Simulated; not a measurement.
**FePt, 2 atoms: a single-point run on a GPU**

The task is the ground state of FePt in a cell of 2 atoms at the typed geometry. How long does it take, and what comes out?

Computed with a development build (DFT, PBE, PAW hard, scalar-relativistic, unless a step's input says otherwise).

### 1 Starting point

Symmetry: P4/mmm, No. 123, tetragonal system. The conventional cell has a = 2.730 Å, b = 2.730 Å, c = 3.770 Å, α = 90.00°, β = 90.00°, γ = 90.00°. Fe (site symmetry 4/mmm) has 8 Pt at 2.70 Å and 4 Fe at 2.73 Å as nearest neighbours. Around Pt (site symmetry 4/mmm) lie 8 Fe at 2.70 Å and 4 Pt at 2.73 Å.

Coordinates:

```
CELL_PARAMETERS angstrom
2.73000 0.00000 0.00000
0.00000 2.73000 0.00000
0.00000 0.00000 3.77000
ATOMIC_POSITIONS crystal
Fe 0.00000 0.00000 0.00000
Pt 0.50000 0.50000 0.50000
```

### 2 The calculation

Contents of input.yaml:

```yaml
crystal:
  lattice: [[2.73,0,0],[0,2.73,0],[0,0,3.77]]
  atoms:
    - { symbol: Fe, position: [0, 0, 0], spin: 2.9 }
    - { symbol: Pt, position: [0.5, 0.5, 0.5], spin: 0.3 }
kpoints: { mp_grid: { grid: [10, 10, 8] } }
hamiltonian: { xc: pbe, pseudopotentials: { kind: paw, source: dft } }
magnetization: { spin_polarized: true }
scf: { occupations: { method: fermi_dirac } }
```

The run is started by

```sh
$ dft run input.yaml --threads 11 --progress --events-out ev
```

Output is read from the event file ev (JSON lines; wall_s counts from the launch). Shown abridged and rounded, without the events on hardware, phases and memory, routine notices, empty fields, tables of k points and occupations, and bookkeeping fields. The stream was stored slimmed: long arrays are kept only as their count, sum of squares and largest size, and of events that repeat many times not all were kept.

ev, shortened:

```text
{"event":"step_started","wall_s":0.058,"data":{"kind":"scf"}}
{"event":"scf_started","wall_s":0.096,"data":{"index":0,"role":"production"}}
[...]
{"event":"finished","wall_s":4.120,"data":{"n_iterations":11,"converged":true,"free_energy_ev":-17035.412013,"memory":{"peak_rss_gib":0.646301}}}
{"event":"step_finished","wall_s":4.129,"data":{"kind":"scf"}}
```

Wall time 4.2 s (1 × NVIDIA GB300 with 11 threads of Arm Neoverse V2 (Grace), shared host); peak host memory 0.91 GiB. 

### 3 Read from the stream

Residual in the first SCF:

(pass, log10 dr2): (1, -0.1), (2, -0.3), (3, -1.0), (4, -2.1), (5, -3.1), (6, -3.3), (7, -3.9), (8, -4.9), (9, -6.5), (10, -7.2), (11, -7.1)

Where the time went, from the events:

```tsv
stage	seconds	share (%)
start-up	0.096	2
first SCF	3.4	83
all after it	0.62	15
```

### 4 Outcome

| quantity | value |
| --- | --- |
| time per pass of the first SCF | 0.31 s |
| free energy | -17035.4120 eV (-8517.7060 eV/atom) |
| electrons solved for | 34 |
| SCF passes in all | 11 |
| total and absolute magnetisation | 3.34, 3.51 μB |
| site moments | Fe +3.01, Pt +0.40 μB |
| wall time | 4.2 s (1 × NVIDIA GB300 with 11 threads of Arm Neoverse V2 (Grace), shared host) |

What this shows: Of the time up to the last event, 83 % went to the first SCF. The moments add up almost wholly; this is the state that this run reached, and no search of other orders stands behind it.
